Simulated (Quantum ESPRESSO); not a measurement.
# WAu (F-43m) in Quantum ESPRESSO: reference runs

How does WAu come out in PBE? The cell is run as given.

Everything below comes from runs of Quantum ESPRESSO 7.5. Logs are shortened: lines on timing, memory, paths and dates and some standing lists are left out, and cuts for length are marked.

## 1. The crystal as given

It takes space group F-43m (No. 216, cubic). The conventional cell has a = 5.496 Å, b = 5.496 Å, c = 5.496 Å, α = 90.00°, β = 90.00°, γ = 90.00°. W (site symmetry -43m) has 4 Au at 2.38 Å as nearest neighbours. Around Au (site symmetry -43m) lie 4 W at 2.38 Å.

The cell was built by a generator and needn't be a form met in nature.

## 2. Single point, PBE

Input file pw.in:

```
&CONTROL
  calculation = 'scf'
  prefix = 'pwscf'
  outdir = './tmp'
  pseudo_dir = './pseudo'
  tprnfor = .true.
  tstress = .true.
  disk_io = 'nowf'
/
&SYSTEM
  ibrav = 0
  nat = 2
  ntyp = 2
  ecutwfc = 60
  ecutrho = 440
  nbnd = 24
  occupations = 'smearing'
  smearing = 'fd'
  degauss = 0.00367493
/
&ELECTRONS
  conv_thr = 4d-10
  electron_maxstep = 120
  mixing_beta = 0.5
/
ATOMIC_SPECIES
W    183.8400 W_pbe_v1.2.uspp.F.UPF
Au   196.9666 Au_ONCV_PBE-1.0.oncvpsp.upf
CELL_PARAMETERS angstrom
   0.0000000000    2.7479792600    2.7479792600
   2.7479792600    0.0000000000    2.7479792600
   2.7479792600    2.7479792600    0.0000000000
ATOMIC_POSITIONS crystal
W      0.0000000000    0.0000000000    0.0000000000
Au     0.7500000000    0.7500000000    0.7500000000
K_POINTS automatic
8 8 8 0 0 0
```

Potentials or basis: SSSP 1.3 efficiency PBE.

Run with:

```
> OMP_NUM_THREADS=1 pw.x -in pw.in > pw.out
```

pw.out:

```text
This program is part of the open-source Quantum ESPRESSO suite
     for quantum simulation of materials; please cite
         "P. Giannozzi et al., J. Phys.:Condens. Matter 21 395502 (2009);
         "P. Giannozzi et al., J. Phys.:Condens. Matter 29 465901 (2017);
         "P. Giannozzi et al., J. Chem. Phys. 152 154105 (2020);
     in publications or presentations arising from this work. More details at

     Message from routine setup:
     using ibrav=0 with symmetry is DISCOURAGED, use correct ibrav instead

     G-vector sticks info
     --------------------
     sticks:   dense  smooth     PW     G-vecs:    dense   smooth      PW
     Sum        1639     889    265                43655    17477    2891

     Using Slab Decomposition

     bravais-lattice index     =            0
     lattice parameter (alat)  =       7.3439  a.u.
     unit-cell volume          =     280.0702 (a.u.)^3
     number of atoms/cell      =            2
     number of atomic types    =            2
     number of electrons       =        33.00
     number of Kohn-Sham states=           24
     kinetic-energy cutoff     =      60.0000  Ry
     charge density cutoff     =     440.0000  Ry
     scf convergence threshold =      4.0E-10
     mixing beta               =       0.5000
     number of iterations used =            8  plain     mixing
     Exchange-correlation= PBE
                           (   1   4   3   4   0   0   0)

     celldm(1)=   7.343909  celldm(2)=   0.000000  celldm(3)=   0.000000
     celldm(4)=   0.000000  celldm(5)=   0.000000  celldm(6)=   0.000000

     crystal axes: (cart. coord. in units of alat)
               a(1) = (   0.000000   0.707107   0.707107 )
               a(2) = (   0.707107   0.000000   0.707107 )
               a(3) = (   0.707107   0.707107   0.000000 )

     reciprocal axes: (cart. coord. in units 2 pi/alat)
               b(1) = ( -0.707107  0.707107  0.707107 )
               b(2) = (  0.707107 -0.707107  0.707107 )
               b(3) = (  0.707107  0.707107 -0.707107 )

     PseudoPot. # 1 for W  read from file:
     W_pbe_v1.2.uspp.F.UPF
     Pseudo is Ultrasoft + core correction, Zval = 14.0
     Generated by new atomic code, or converted to UPF format
     Using radial grid of  923 points,  8 beta functions with:
                l(1) =   0
                l(2) =   0
                l(3) =   0
                l(4) =   1
                l(5) =   1
                l(6) =   2
                l(7) =   2
                l(8) =   3
     Q(r) pseudized with  6 coefficients,  rinner =    1.350   1.350   1.350
                                                       1.350   1.350   1.350
                                                       1.350

     PseudoPot. # 2 for Au read from file:
     Au_ONCV_PBE-1.0.oncvpsp.upf
     Pseudo is Norm-conserving, Zval = 19.0
     Generated using ONCVPSP code by D. R. Hamann
     Using radial grid of 1278 points,  8 beta functions with:
                l(1) =   0
                l(2) =   0
                l(3) =   1
                l(4) =   1
                l(5) =   2
                l(6) =   2
                l(7) =   3
                l(8) =   3

     atomic species   valence    mass     pseudopotential
     W                14.00   183.84000     W ( 1.00)
     Au               19.00   196.96660     Au( 1.00)

     24 Sym. Ops. (no inversion) found

   Cartesian axes

     site n.     atom                  positions (alat units)
         1        W      tau(   1) = (   0.0000000   0.0000000   0.0000000  )
         2        Au     tau(   2) = (   1.0606602   1.0606602   1.0606602  )

     number of k points=    29  Fermi-Dirac smearing, width (Ry)=  0.0037
                       cart. coord. in units 2pi/alat
        k(    1) = (   0.0000000   0.0000000   0.0000000), wk =   0.0039062
        k(    2) = (   0.0883883   0.0883883  -0.0883883), wk =   0.0312500
        k(    3) = (   0.1767767   0.1767767  -0.1767767), wk =   0.0312500
        k(    4) = (   0.2651650   0.2651650  -0.2651650), wk =   0.0312500
        k(    5) = (  -0.3535534  -0.3535534   0.3535534), wk =   0.0156250
        k(    6) = (   0.1767767   0.0000000   0.0000000), wk =   0.0234375
[... 21 lines left out ...]
        k(   28) = (  -0.7071068   0.1767767  -0.0000000), wk =   0.0468750
        k(   29) = (  -0.7071068   0.3535534   0.0000000), wk =   0.0234375

     Dense  grid:    43655 G-vectors     FFT dimensions: (  50,  50,  50)

     Smooth grid:    17477 G-vectors     FFT dimensions: (  40,  40,  40)

     Initial potential from superposition of free atoms

     starting charge      32.8996, renormalised to      33.0000

     negative rho (up, down):  6.213E-02 0.000E+00
     Starting wfcs are   23 randomized atomic wfcs +    1 random wfcs

     Self-consistent Calculation

     iteration #  1     ecut=    60.00 Ry     beta= 0.50
     Davidson diagonalization with overlap
     ethr =  1.00E-02,  avg # of iterations =  5.0

     Threshold (ethr) on eigenvalues was too large:
     Diagonalizing with lowered threshold

     Davidson diagonalization with overlap
     ethr =  2.44E-04,  avg # of iterations =  1.4

     negative rho (up, down):  6.361E-02 0.000E+00

     total energy              =    -433.46017538 Ry
     estimated scf accuracy    <       0.08235861 Ry

     iteration #  2     ecut=    60.00 Ry     beta= 0.50
     Davidson diagonalization with overlap
     ethr =  2.50E-04,  avg # of iterations =  2.0
[... 60 lines left out ...]
     iteration #  9     ecut=    60.00 Ry     beta= 0.50
     Davidson diagonalization with overlap
     ethr =  5.57E-12,  avg # of iterations =  2.3

     negative rho (up, down):  6.504E-02 0.000E+00

     End of self-consistent calculation

          k = 0.0000 0.0000 0.0000 (  2133 PWs)   bands (ev):

   -91.2487 -57.5958 -42.6128 -42.6128 -42.6128 -21.9029 -21.9029 -21.9029
     7.9395   9.7687   9.7687  10.1111  10.1111  10.1111  15.5909  15.5909
    15.5909  18.5771  18.5771  25.6553  28.1983  28.1983  28.1983  28.2655

          k = 0.0884 0.0884-0.0884 (  2175 PWs)   bands (ev):

   -91.2487 -57.5963 -42.6131 -42.6131 -42.6119 -21.9067 -21.9019 -21.9019
     8.2196   9.6770   9.6770  10.0715  10.2337  10.2337  15.2666  15.6565
    15.6565  18.5101  18.5101  25.8563  26.3843  28.3064  28.3064  28.4777
[... 13 lines left out ...]
          k =-0.3536-0.3536 0.3536 (  2186 PWs)   bands (ev):

   -91.2487 -57.5991 -42.6148 -42.6148 -42.6066 -21.9281 -21.8963 -21.8963
     9.3983   9.9408   9.9408  10.0312  10.0312  10.8561  14.2286  16.2333
    16.2333  18.2702  18.2702  19.0624  25.2916  25.5186  25.5186  30.9094

          k = 0.1768 0.0000 0.0000 (  2173 PWs)   bands (ev):

   -91.2487 -57.5964 -42.6135 -42.6135 -42.6111 -21.9091 -21.9010 -21.9010
     8.3191   9.4852   9.8901  10.1004  10.1004  10.3154  15.0700  15.7589
    15.7589  18.3392  18.5791  26.0784  26.8931  27.2294  27.2294  28.4061

          k = 0.2652 0.0884-0.0884 (  2197 PWs)   bands (ev):

   -91.2487 -57.5974 -42.6143 -42.6143 -42.6089 -21.9164 -21.8995 -21.8987
     8.8969   9.3759   9.9118  10.0434  10.1765  10.4213  14.6233  15.8566
    16.0073  18.1027  18.5231  24.1335  25.9237  26.1123  26.7867  28.1740
[... 19 lines left out ...]
          k =-0.0884-0.2652 0.2652 (  2187 PWs)   bands (ev):

   -91.2487 -57.5982 -42.6156 -42.6141 -42.6072 -21.9200 -21.8988 -21.8985
     9.2951   9.4679   9.7753  10.0177  10.3454  10.5036  14.5406  15.7855
    15.9988  18.0860  18.5460  22.0743  24.4723  26.1884  27.0705  28.7350

          k = 0.0000-0.1768 0.1768 (  2183 PWs)   bands (ev):

   -91.2487 -57.5970 -42.6142 -42.6134 -42.6101 -21.9121 -21.9009 -21.9001
     8.6508   9.4909   9.7704  10.0560  10.1817  10.4221  14.9051  15.6696
    15.8436  18.2566  18.5602  25.0245  25.5322  26.7653  27.6169  28.9330

          k = 0.3536 0.0000 0.0000 (  2181 PWs)   bands (ev):

   -91.2487 -57.5980 -42.6151 -42.6151 -42.6068 -21.9239 -21.8964 -21.8964
     9.1026   9.4831  10.0584  10.0584  10.2095  10.3152  14.2440  16.3340
    16.3340  17.7455  18.3957  24.3728  24.3728  24.5933  26.0858  27.5821

          k = 0.4419 0.0884-0.0884 (  2202 PWs)   bands (ev):

   -91.2487 -57.5990 -42.6163 -42.6159 -42.6042 -21.9304 -21.8955 -21.8941
     9.1266   9.7417  10.0099  10.1377  10.3630  10.6041  14.0402  16.5067
    16.6257  17.6402  18.4020  21.6294  23.2181  23.4697  26.5134  28.3924
[... 7 lines left out ...]
          k =-0.0884-0.4419 0.4419 (  2201 PWs)   bands (ev):

   -91.2487 -57.5997 -42.6184 -42.6157 -42.6018 -21.9283 -21.9004 -21.8940
     9.2449   9.6532   9.6805  10.1043  10.5941  11.5510  14.8188  15.7877
    16.0028  18.3539  18.5803  19.2455  21.6151  23.6929  26.8823  30.7070

          k = 0.0000-0.3536 0.3536 (  2209 PWs)   bands (ev):

   -91.2487 -57.5991 -42.6176 -42.6148 -42.6038 -21.9240 -21.9004 -21.8962
     9.4203   9.4834   9.7468   9.9922  10.6128  10.9436  14.8270  15.6658
    15.8074  18.1362  18.6367  20.7981  22.1220  25.3712  26.7632  29.2138

          k = 0.5303-0.0000 0.0000 (  2193 PWs)   bands (ev):

   -91.2487 -57.5996 -42.6167 -42.6167 -42.6026 -21.9384 -21.8919 -21.8919
     9.0726   9.8619   9.9958   9.9958  10.5779  11.0527  13.7100  17.1116
    17.3969  17.3969  18.0920  21.4477  21.7468  21.7468  26.4565  27.9282

          k =-0.0884-0.6187 0.6187 (  2193 PWs)   bands (ev):

   -91.2487 -57.6001 -42.6177 -42.6170 -42.6010 -21.9402 -21.8927 -21.8909
     9.1547   9.5244   9.9314  10.0876  10.6817  11.8645  13.6195  16.6473
    17.5124  18.2377  18.4248  19.6019  20.9546  21.0963  27.0761  28.4225

          k = 0.0000-0.5303 0.5303 (  2201 PWs)   bands (ev):

   -91.2487 -57.6001 -42.6187 -42.6166 -42.6003 -21.9348 -21.8974 -21.8918
     9.1409   9.5358   9.7917  10.1552  10.6917  12.0176  14.1326  16.2162
    16.9763  18.1581  18.6136  19.2972  20.4208  21.9088  27.3232  30.2669

          k =-0.7071 0.0000 0.0000 (  2200 PWs)   bands (ev):

   -91.2487 -57.6002 -42.6174 -42.6174 -42.6008 -21.9444 -21.8900 -21.8900
     9.2244   9.4710   9.9647   9.9647  10.7503  12.2204  13.2437  16.8317
    17.9208  18.4374  18.4374  20.1225  20.1703  20.1703  26.8478  27.8392

          k = 0.3536 0.1768 0.0000 (  2194 PWs)   bands (ev):

   -91.2487 -57.5983 -42.6159 -42.6147 -42.6061 -21.9229 -21.8982 -21.8968
     9.2447   9.5029   9.8270  10.1262  10.2953  10.5094  14.3802  16.0684
    16.1197  17.8884  18.5368  22.6274  23.5346  25.3411  27.0612  28.2621

          k =-0.2652-0.4419 0.6187 (  2200 PWs)   bands (ev):

   -91.2487 -57.5993 -42.6173 -42.6154 -42.6034 -21.9272 -21.8994 -21.8946
     9.3347   9.4866   9.8074  10.2088  10.4476  11.0583  14.4531  15.8597
    16.2813  18.0460  18.6243  20.1605  22.5805  24.1194  27.0491  29.7276
[... 13 lines left out ...]
          k =-0.0884-0.4419 0.6187 (  2210 PWs)   bands (ev):

   -91.2487 -57.6001 -42.6185 -42.6168 -42.6004 -21.9327 -21.8999 -21.8912
     9.1930   9.3921   9.8263  10.3299  10.5835  11.9021  14.3404  15.7216
    17.1887  18.2732  18.7884  19.0864  20.6479  21.7958  28.0861  30.2781

          k = 0.0000-0.3536 0.5303 (  2211 PWs)   bands (ev):

   -91.2487 -57.5999 -42.6186 -42.6163 -42.6009 -21.9292 -21.9017 -21.8923
     9.2427   9.4005   9.7907  10.2954  10.5762  11.7105  14.8435  15.3006
    16.6782  18.2149  18.8248  19.4938  20.7026  22.6833  28.0768  30.2850

          k =-0.7071 0.1768-0.0000 (  2206 PWs)   bands (ev):

   -91.2487 -57.6002 -42.6180 -42.6174 -42.6002 -21.9391 -21.8953 -21.8900
     9.2184   9.3430   9.8993  10.1872  10.7044  12.1625  13.7093  16.2666
    17.7636  18.4894  18.7372  19.2718  19.9499  20.8663  27.9711  28.5843

          k =-0.7071 0.3536 0.0000 (  2208 PWs)   bands (ev):

   -91.2487 -57.6002 -42.6186 -42.6174 -42.5996 -21.9320 -21.9024 -21.8900
     9.2122   9.2573   9.8404  10.4580  10.5702  12.1030  14.6563  15.1787
    17.6430  18.5727  18.9689  19.1894  19.5448  21.0329  29.9416  30.1779

     the Fermi energy is    16.4469 ev

!    total energy              =    -433.48391895 Ry
     estimated scf accuracy    <          2.1E-11 Ry
     smearing contrib. (-TS)   =      -0.00119271 Ry
     internal energy E=F+TS    =    -433.48272624 Ry

     The total energy is F=E-TS. E is the sum of the following terms:
     one-electron contribution =    -180.12354016 Ry
     hartree contribution      =     100.15705951 Ry
     xc contribution           =     -66.54923989 Ry
     ewald contribution        =    -286.96700570 Ry

     convergence has been achieved in   9 iterations

     negative rho (up, down):  6.504E-02 0.000E+00

     Forces acting on atoms (cartesian axes, Ry/au):

     atom    1 type  1   force =     0.00000000    0.00000000    0.00000000
     atom    2 type  2   force =     0.00000000    0.00000000   -0.00000000

     Total force =     0.000000     Total SCF correction =     0.000000

     Computing stress (Cartesian axis) and pressure

     negative rho (up, down):  6.504E-02 0.000E+00
          total   stress  (Ry/bohr**3)                   (kbar)     P=      329.18
   0.00223774   0.00000000   0.00000000          329.18        0.00        0.00
   0.00000000   0.00223774  -0.00000000            0.00      329.18       -0.00
   0.00000000  -0.00000000   0.00223774            0.00       -0.00      329.18

=------------------------------------------------------------------------------=
   JOB DONE.
=------------------------------------------------------------------------------=
```

Wall time 17 s (1 thread of AMD EPYC 9R45 (Zen 5), shared host); peak memory 0.36 GiB.

What came out:

| Quantity | Value |
| --- | --- |
| Free energy | -5897.8492 eV |
| Pressure | 32.9 GPa |
| Band gap on the k mesh | none (metal or under the smearing width) |

Levels at points of the mesh, in eV from the Fermi level:
```tsv
k point	band 15	band 16	band 17	band 18	band 19	band 20
(0.00, 0.00, 0.00)	-0.86	-0.86	-0.86	2.13	2.13	9.21
(0.00, 0.00, -0.50)	-2.22	-0.21	-0.21	1.82	1.82	2.62
(0.00, -0.50, -0.50)	-3.20	0.38	1.47	1.99	1.99	3.68
```

Caveat: the pressure on the cell as given is tens of GPa.
